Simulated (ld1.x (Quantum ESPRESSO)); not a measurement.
# Pseudopotential generation for Te: PAW, LDA (PW92)

Task: generate the file, and judge it by its errors in other configurations, its logarithmic derivatives, its ghosts and its cutoff.

Method: ld1.x (Quantum ESPRESSO) 7.5, LDA (PW92), scalar-relativistic.

## Step 1: Settings

Typed settings, in words:

| Item | Value |
| --- | --- |
| element | tellurium (Te, Z = 52) |
| type | PAW |
| frozen core | [Ar] 3d10 |
| valence charge | 24 |
| reference configuration | 4s2 4p6 4d10 5s2 5p4 |
| partial waves | 4s (bound): rcut 1.00, rcutus 1.10 bohr; 5s (bound): rcut 1.00, rcutus 1.10 bohr; 4p (bound): rcut 1.25, rcutus 1.70 bohr; 5p (bound): rcut 1.25, rcutus 1.70 bohr; 4d (bound): rcut 0.75, rcutus 0.90 bohr; 4d channel at -2.45 Ry: rcut 0.75, rcutus 0.90 bohr; 4f channel at 0.2 Ry: rc 1.35 bohr |
| local potential | the f channel |
| core correction | Bessel-smoothed model core inside 0.95 bohr |
| augmentation charge | PSQ, inside the norm-conserving radii |

## Step 2: Generating the potential

Input file Te.in:

```
 &input
   title='Te', zed=52., rel=1, dft='PW', iswitch=3,
   config='[Kr] 4d10 4f-2 5s2 5p4',
   nld=4, rlderiv=1.85, eminld=-14.0, emaxld=5.0, deld=0.04
 /
 &inputp
   pseudotype=3, lpaw=.true., tm=.true., lloc=3,
   nlcc=.true., new_core_ps=.true., rcore=0.95,
   which_augfun='PSQ', rmatch_augfun_nc=.true.,
   file_pseudopw='Te.UPF', file_wfcaegen='ae.wfc', file_wfcncgen='nc.wfc', file_beta='beta', file_chi='chi', file_wfcusgen='us.wfc'
 /
7
4S  1  0   2.00   0.00  1.00  1.10  0.0
5S  2  0   2.00   0.00  1.00  1.10  0.0
4P  2  1   6.00   0.00  1.25  1.70  0.0
5P  3  1   4.00   0.00  1.25  1.70  0.0
4D  3  2  10.00   0.00  0.75  0.90  0.0
4D  3  2   0.00  -2.45  0.75  0.90  0.0
4F  4  3  -2.00   0.20  1.35  1.35  0.0
 &test
   configts(1)='4s2 4p6 4d10 5s2 5p4'
 /
```

The run is started by

```
ld1.x < Te.in > Te.out
```

What the program wrote to Te.out (without the banner and most projector matrices):

```text
     Program LD1 v.7.5
     --------------------------- All-electron run ----------------------------

     Te
     scalar relativistic calculation

     atomic number is 52.00
     dft =PW   lsd =0 sic =0 latt =0  beta=0.20 tr2=1.0E-14
     Exchange-correlation= PW
                           (   1   4   0   0   0   0   0)
     mesh =1245 r(mesh) =  99.36066 a.u. xmin = -7.00 dx = 0.01250
     1 Ry =  13.60569312 eV, c = 137.03599908

     n l     nl                  e(Ry)          e(Ha)          e(eV)
     1 0     1S 1( 2.00)     -2322.0749     -1161.0374    -31593.4379
     2 0     2S 1( 2.00)      -356.1607      -178.0804     -4845.8134
     2 1     2P 1( 6.00)      -319.9065      -159.9533     -4352.5498
     3 0     3S 1( 2.00)       -70.8393       -35.4197      -963.8184
     3 1     3P 1( 6.00)       -59.0535       -29.5268      -803.4642
     4 0     4S 1( 2.00)       -12.0534        -6.0267      -163.9953
     4 1     4P 1( 6.00)        -8.3933        -4.1967      -114.1969
     3 2     3D 1(10.00)       -41.1810       -20.5905      -560.2962
     4 2     4D 1(10.00)        -3.0649        -1.5325       -41.7006
     5 0     5S 1( 2.00)        -1.1288        -0.5644       -15.3576
     5 1     5P 1( 4.00)        -0.4492        -0.2246        -6.1111

     final scf error:  9.6E-15 reached in  36 iterations

     Etot =  -13577.696645 Ry,   -6788.848323 Ha, -184733.973871 eV

     Ekin =   14222.642565 Ry,    7111.321283 Ha,  193508.910144 eV
     Encl =  -32856.295653 Ry,  -16428.147827 Ha, -447032.675818 eV
     Eh   =    5395.634599 Ry,    2697.817299 Ha,   73411.348555 eV
     Exc  =    -339.678156 Ry,    -169.839078 Ha,   -4621.556751 eV

     normalization and overlap integrals

     s(1S/1S) =  1.000000  <r> =   0.0278  <r2> =    0.0010  r(max) =   0.0181
     s(2S/2S) =  1.000000  <r> =   0.1200  <r2> =    0.0170  r(max) =   0.1014
     s(2P/2P) =  1.000000  <r> =   0.1048  <r2> =    0.0134  r(max) =   0.0810
     s(3S/3S) =  1.000000  <r> =   0.3226  <r2> =    0.1190  r(max) =   0.2934
     s(3P/3P) =  1.000000  <r> =   0.3206  <r2> =    0.1192  r(max) =   0.2861
     s(4S/4S) =  1.000000  <r> =   0.7647  <r2> =    0.6613  r(max) =   0.7038
     s(4P/4P) =  1.000000  <r> =   0.8213  <r2> =    0.7700  r(max) =   0.7399
     s(3D/3D) =  1.000000  <r> =   0.2970  <r2> =    0.1045  r(max) =   0.2372
     s(4D/4D) =  1.000000  <r> =   0.9732  <r2> =    1.1146  r(max) =   0.8076
     s(5S/5S) =  1.000000  <r> =   2.0760  <r2> =    4.9007  r(max) =   1.7749
     s(5P/5P) =  1.000000  <r> =   2.6628  <r2> =    8.2316  r(max) =   2.1679

     ------------------------ End of All-electron run ------------------------

     --------------------- Generating PAW atomic setup --------------------

      Generating local pot.: lloc=3, matching radius rcloc =   1.3500

      Computing core charge for nlcc:

       r > 0.95 : true rho core
      Core charge pseudized with two Bessel functions
      Integrated core pseudo-charge :   0.81
      Wfc-us  4S rcutus= 1.104  Estimated cut-off energy=    44.06 Ry
      Wfc-us  5S rcutus= 1.104  Estimated cut-off energy=    85.85 Ry
      Wfc-us  4P rcutus= 1.688  Estimated cut-off energy=    31.61 Ry
      Wfc-us  5P rcutus= 1.688  Estimated cut-off energy=    24.55 Ry
      Wfc-us  4D rcutus= 0.904  Estimated cut-off energy=   137.95 Ry
      Wfc-us  4D rcutus= 0.904  Estimated cut-off energy=   139.22 Ry

     Required augmentation: PSQ   radius:    1.700000

     Q pseudized with Bessel functions
     Expected ecutrho=     705.8884 due to l1=  2   l2=  2

     Estimated PAW energy = -824.743404 Ryd

     The PAW screened D coefficients
    46.40520    17.56748     0.00000     0.00000     0.00000     0.00000
    17.56748     6.78383     0.00000     0.00000     0.00000     0.00000
     0.00000     0.00000    -3.22038    -1.34543     0.00000     0.00000
     0.00000     0.00000    -1.34543     0.35534     0.00000     0.00000
     0.00000     0.00000     0.00000     0.00000     3.70608     2.69098
     0.00000     0.00000     0.00000     0.00000     2.69098     1.95333

     The PAW descreened D coefficients (US)
     6.47647     1.06772     0.00000     0.00000     0.00000     0.00000
     1.06772     0.16935     0.00000     0.00000     0.00000     0.00000
     0.00000     0.00000    15.56800     5.78161     0.00000     0.00000
     0.00000     0.00000     5.78161     2.28476     0.00000     0.00000
     0.00000     0.00000     0.00000     0.00000     3.26280     2.36771
     0.00000     0.00000     0.00000     0.00000     2.36771     1.71781

     ------------------- End of pseudopotential generation -------------------

     [... the all-electron block is printed once more ...]


     Computing logarithmic derivative in   1.85433
     Computing logarithmic derivative in   1.85433
     Computing the partial wave expansion
     R is outside the sphere for l=    0 j= 0.00
     R is outside the sphere for l=    0 j= 0.00
     R is outside the sphere for l=    1 j= 0.00
     R is outside the sphere for l=    1 j= 0.00
     R is outside the sphere for l=    2 j= 0.00
     R is outside the sphere for l=    2 j= 0.00
       no projector for channel:   3

     ---------------------- Testing the pseudopotential ----------------------

     Te
     scalar relativistic calculation

     atomic number is 52.00   valence charge is 24.00
     dft = SLA  PW   NOGX NOGC   lsd =0 sic =0 latt =0  beta=0.20 tr2=1.0E-14
     mesh =1245 r(mesh) =  99.36066 xmin = -7.00 dx = 0.01250

     n l     nl             e AE (Ry)        e PS (Ry)    De AE-PS (Ry)
     1 0     4S   1( 2.00)      -12.05343      -12.05303       -0.00041
     2 1     4P   1( 6.00)       -8.39332       -8.39294       -0.00037
     3 2     4D   1(10.00)       -3.06494       -3.06465       -0.00029
     2 0     5S   1( 2.00)       -1.12876       -1.12870       -0.00006
     3 1     5P   1( 4.00)       -0.44916       -0.44913       -0.00003

     eps = 6.9E-15  iter =  8

     Etot =  -13577.696645 Ry,   -6788.848323 Ha, -184733.973871 eV
     Etotps =  -824.743659 Ry,    -412.371829 Ha,  -11221.209129 eV

     Ekin =     694.428451 Ry,     347.214226 Ha,    9448.180401 eV
     Encl =   -1620.452156 Ry,    -810.226078 Ha,  -22047.374758 eV
     Ehrt =     440.959595 Ry,     220.479797 Ha,    5999.560924 eV
     Ecxc =    -339.679548 Ry,    -169.839774 Ha,   -4621.575696 eV
     (Ecc =      -1.070715 Ry,      -0.535357 Ha,     -14.567814 eV)

     ---------------------- End of pseudopotential test ----------------------
```

Run time: 2.2 s. Hardware: 1 thread of Neoverse-V2, shared host. (Generation and the later configuration tests together.)

All-electron and pseudo partial waves u(r) = r·R(r), from the program's wave files:

```
r (bohr)    5s AE    5s PS
   0.085  -0.1768  -0.2103
   0.170   0.1373  -0.3970
   0.255   0.2605  -0.5403
   0.340   0.0848  -0.6271
   0.425  -0.1636  -0.6525
   0.510  -0.3405  -0.6194
   0.595  -0.4043  -0.5366
   0.680  -0.3677  -0.4167
   0.765  -0.2620  -0.2729
   0.850  -0.1183  -0.1170
   0.935   0.0392   0.0413
   1.020   0.1938   0.1943
   1.105   0.3355   0.3355
   1.190   0.4587   0.4587
   1.275   0.5613   0.5613
   1.360   0.6433   0.6433
   1.445   0.7059   0.7059
   1.530   0.7509   0.7509
   1.615   0.7802   0.7802
   1.700   0.7963   0.7963
   1.785   0.8011   0.8011
   1.870   0.7967   0.7967
   1.955   0.7847   0.7847
   2.040   0.7667   0.7667
   2.125   0.7440   0.7440
   2.210   0.7178   0.7178
```

[end of part 1 of 2]
